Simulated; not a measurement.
# MgCdF4: from a guess to a relaxed structure, part 4 of 4

Aim: relax a trial structure of MgCdF4 and see where it ends.

DFT PBE, scalar-relativistic, plane waves, PAW. The steps go on from the part before.

## Step 7: Changed: mp_grid.grid [4, 4, 5], lower_state_search off

The input, input.yaml:

```yaml
crystal:
  lattice:
    - [5.1222538819, 0.0, 0.0]
    - [0.0, 5.1222538819, 0.0]
    - [0.0, 0.0, 2.8164880502]
  atoms:
    - { symbol: Mg, position: [0.5, 0.5, 0.5] }
    - { symbol: Cd, position: [0.0, 0.0, 0.5] }
    - { symbol: F, position: [0.7365722045, 0.7365722045, 0.0] }
    - { symbol: F, position: [0.2634277955, 0.2634277955, 0.0] }
    - { symbol: F, position: [0.2634277955, 0.7365722045, 0.0] }
    - { symbol: F, position: [0.7365722045, 0.2634277955, 0.0] }
basis:
  ecutwfc: 420
kpoints:
  mp_grid: { grid: [4, 4, 5] }
hamiltonian:
  xc: pbe
scf:
  occupations: { method: gaussian, width: 0.02 }
  lower_state_search: "off"
output:
  forces: true
  eigenvalues: true
  stress: true
```

Started as:

```console
dft run input.yaml --threads 1 --pin off --max-ram 2560MiB --backend cpu --events-out ev --progress --plain --runs-dir out
```

Output:

```text
Warning: RAYON_NUM_THREADS=1 ignored (pool sized by the plan → 1); use --threads N
Engine: dft, aarch64-unknown-linux-gnu
Pseudopotentials: kind: paw
Pseudopotential: Mg, paw, valence charge 10, recommended cutoff 420 eV (normal), Mg.paw
Pseudopotential: Cd, paw, valence charge 20, recommended cutoff 420 eV (normal), Cd.paw
Pseudopotential: F, paw, valence charge 7, recommended cutoff 420 eV (normal), F.paw
Functional definition: PBE
  parameter kappa = 0.804
  parameter beta = 0.06672455060314922
  exchange = pbe_x(kappa = kappa, mu = beta*pi^2/3)
  correlation = pbe_c(beta = beta)
Crystal: 6 atoms, lattice volume = 73.898 Å³
Basis set: ecut = 420 eV, 1457 PW (Γ), exchange–correlation on 72×72×40 points (8 copies of the dense FFT grid, shifted against one another)
Bands: 35, of which v1, the nominal top of the filled ones, is band 29 counted from 1 (28 counted from 0)
Symmetry: 16 space group operations
Space group: P4/mmm (ITA 123), of the structure as read, at distance tolerance 4.2e-5 Å
k-points: 18 of 80
Non-local potential: Mg, projectors of the file, l = 0: 3, l = 1: 2, l = 2: 1
Non-local potential: Cd, projectors of the file, l = 0: 3, l = 1: 2, l = 2: 2, l = 3: 1
Non-local potential: F, projectors of the file, l = 0: 2, l = 1: 2, l = 2: 1
PAW form: soft (Blöchl's): semilocal exchange-correlation on the pseudo side does not see the compensation charge
PAW one-centre angular grid: Mg, 110 points (default); XC on 64 Gauss nodes
PAW one-centre angular grid: Cd, 590 points (default); XC on 64 Gauss nodes
PAW one-centre angular grid: F, 110 points (default); XC on 64 Gauss nodes
Initial density: superposition of atomic densities (neutral atoms: chi_scale 0, normalization atom), corrected by the library's trained network
Initial wavefunctions: pseudopotential atomic-orbital guess
Functional: x = pbe(κ = 0.804, μ = 0.2195149727645171), c = pbe(β = 0.06672455060314922)
SCF iter   1: F=—  HF=-13415.721233 eV  |F-HF|=—  |Δ(HF+E_count)|=         —  Δρ=1.74e-3  dr2=1.40e-3  ethr=1.77e-3  ⟨swp⟩=6.1  Hψ=2504  notcnv=0
preconditioner: auto → Resta (q_TF=auto, 2.620 Å⁻¹)  ε∞=3.9  [insulator: Δε(μ)=2.624 eV  Ē_g=16.450 eV  σ=0.020 eV  W_gap=1.00  n_scr=22 (ndim 8)  ℏωp=28.0 eV  f_vac=0.134  D(μ)=0.00/eV (n_scr^D=0)  ε∞_Penn≈3.9]
SCF iter   2: F=—  HF=-13415.721492 eV  |F-HF|=—  |Δ(HF+E_count)|=   2.59e-4  Δρ=9.21e-4  dr2=4.91e-4  ethr=2.41e-6  ⟨swp⟩=2.9  Hψ=1400  notcnv=0  defer=28
SCF iter   3: F=—  HF=-13415.721659 eV  |F-HF|=—  |Δ(HF+E_count)|=   1.67e-4  Δρ=1.28e-4  dr2=9.53e-6  ethr=8.46e-7  ⟨swp⟩=2.0  Hψ=965  notcnv=0  defer=10
automatic band count: iteration 3 solves 34 bands in place of 35: the levels show a gap, and the empty bands left out lie too high to hold charge; the band table lists the bands solved (type scf.n_extra_bands for more)
SCF iter   4: F=—  HF=-13415.721176 eV  |F-HF|=—  |Δ(HF+E_count)|=   4.83e-4  Δρ=5.28e-5  dr2=1.90e-6  ethr=1.64e-8  ⟨swp⟩=2.0  Hψ=1105  notcnv=0  defer=10
SCF iter   5: F=—  HF=-13415.721177 eV  |F-HF|=—  |Δ(HF+E_count)|=   1.13e-6  Δρ=3.12e-5  dr2=5.62e-7  ethr=3.28e-9  ⟨swp⟩=2.3  Hψ=1037  notcnv=0  defer=10
SCF iter   6: F=-13415.721178 eV  HF=-13415.721178 eV  |F-HF|=4.29e-8  |Δ(HF+E_count)|=   1.48e-7  Δρ=1.20e-5  dr2=8.22e-8  ethr=1.72e-10  ⟨swp⟩=5.4  Hψ=2502  notcnv=0
SCF 1 converged in 6 iterations: F = -13415.721178 eV  dr2 = 8.22e-8
SCF converged after 6 iterations
Free energy (F): -13415.721178 eV
Harris-Foulkes:  -13415.721178 eV  (|F-HF|=4.29e-8)
Internal energy: -13415.721178 eV  (E = F + TS)
E sigma→0 (E₀):  -13415.721178 eV
Fermi energy:    6.452612 eV
--- Per-component energies (eV) ---
  E_band       = -927.679597
  E_kinetic    = 1408.976370
  E_local      = -7178.766218  (includes V_loc(G=0)·N_el)
  E_nonlocal   = 425.514641
  E_hartree    = 2961.870424
  E_xc         = -524.836795
  E_vxc        = -667.971178  (∫ρ·V_xc dr)
  E_paw        = -5181.766810  (= ΣΔE_a)
  E_vpaw       = -839.185835  (= ΣTr[D̂ρ^β])
  E_aug_tail   = 0.008189  (compensation charges beyond the density's cutoff)
  E_ewald      = -5326.720978
  E_smearing   = -0.000000  (= −TS)
  E_closure    = -0.000000  (closes the sum)
  Σ components = -13415.721178   (vs F -13415.721178, Δ=0.00e0)
--- Forces (eV/Å), atoms counted from 1 ---
  atom   1  Mg     0.00000000     0.00000000     0.00000000
  atom   2  Cd     0.00000000     0.00000000     0.00000000
  atom   3  F      0.00051962     0.00051962     0.00000000
  atom   4  F     -0.00051962    -0.00051962     0.00000000
  atom   5  F     -0.00051962     0.00051962     0.00000000
  atom   6  F      0.00051962    -0.00051962     0.00000000
  max |Σ_I F_I| component: 3.25e-19 eV/Å
--- Stress (GPa, compression-positive) ---
        0.017574       0.000000       0.000000
        0.000000       0.017574       0.000000
        0.000000       0.000000       0.034559
  P = ⅓ Tr σ = 0.0232 GPa (0.232 kbar)
--- Band table (eV; the first three rows and the last of 18) ---
  k-point 0: bands = ["-94.5716", "-68.0916", "-55.7126", "-55.6364", "-55.6364", "-34.8367", "-34.8367", "-34.8353", "-16.1742", "-15.5265", "-15.5265", "-15.0730", "-2.0176", "-0.7860", "-0.5560", "-0.3977", "-0.3977", "0.0741", "1.7005", "1.7005", "2.1895", "3.2890", "3.9914", "3.9914", "4.0536", "4.3491", "4.3491", "4.4382", "5.0211", "7.7764", "14.4695", "14.5588", "14.5588", "16.5319"]
  k-point 1: bands = ["-94.5698", "-68.0897", "-55.7383", "-55.6342", "-55.6342", "-34.8582", "-34.8337", "-34.8337", "-16.0511", "-15.4599", "-15.4599", "-14.9900", "-1.4088", "-0.8283", "-0.8283", "-0.6578", "-0.6454", "0.2220", "2.1638", "2.1638", "2.2042", "2.2474", "3.2533", "3.2533", "3.6733", "4.4454", "4.4493", "4.4493", "5.0615", "9.0048", "14.3964", "15.7274", "15.7274", "16.8063"]
  k-point 2: bands = ["-94.5670", "-68.0867", "-55.7799", "-55.6307", "-55.6307", "-34.8950", "-34.8289", "-34.8289", "-15.8432", "-15.3494", "-15.3494", "-14.8512", "-1.3013", "-1.3013", "-0.8567", "-0.5481", "-0.4431", "0.4645", "1.2982", "1.9923", "1.9923", "2.3493", "2.9835", "2.9835", "3.4018", "4.2260", "4.5887", "4.5887", "5.1287", "11.0048", "13.7204", "15.5279", "16.4613", "17.3498"]
  k-point 17: bands = ["-94.5670", "-68.0867", "-55.7799", "-55.6307", "-55.6307", "-34.8950", "-34.8289", "-34.8289", "-15.5298", "-15.3738", "-15.3738", "-15.1755", "-1.2334", "-1.2334", "-0.9936", "-0.4114", "-0.3559", "1.7356", "1.8438", "1.8912", "1.8912", "2.6007", "2.6389", "3.1563", "3.1563", "3.4880", "4.0156", "4.0156", "4.2152", "11.7596", "15.2667", "15.3150", "15.4061", "15.4061"]
```

Run time: 2.5 s. Hardware: 1 thread of Arm Neoverse V1, shared host; peak memory 0.33 GiB.

| run | ending | energy change | pressure (GPa) | gap (eV) | force (eV/Å) | cycles | time |
| --- | --- | --- | --- | --- | --- | --- | --- |
| step 6 | converged | 0 | 0.0 | 2.64 | 0.00 | - | 29 s |
| variant | converged | +0.1 meV/atom | 0.0 | 2.65 | 0.00 | 6 | 2.5 s |

Changing the k-point mesh and search for lower states hardly moves the energy: +0.1 meV/atom.

## Step 8: What came out

This closing draws on all 4 parts. Changes of volume or cell count from the first structure of part 1.

| quantity | value |
| --- | --- |
| symmetry at the end (tolerance 0.02 Å) | space group P4/mmm (No. 123) |
| conventional cell | a = 5.122 Å, b = 5.122 Å, c = 2.816 Å, α = 90.00°, β = 90.00°, γ = 90.00° |
| volume | 12.32 Å³/atom |
| energy over the elements (uncorrected; H, N, O, F and Cl as molecules) | -2.52 eV/atom |
| gap on the mesh | 2.64 eV |

**Reading.** The space group P4/mmm (No. 123) is kept, and the volume per atom shrinks by 16.9 % from the first guess. It lies below the elements, which doesn't yet make it stable: competing phases were not computed in this session. No finished test with a distortion of lower symmetry is shown, so the end may be a saddle point. Other magnetic orders were not searched.
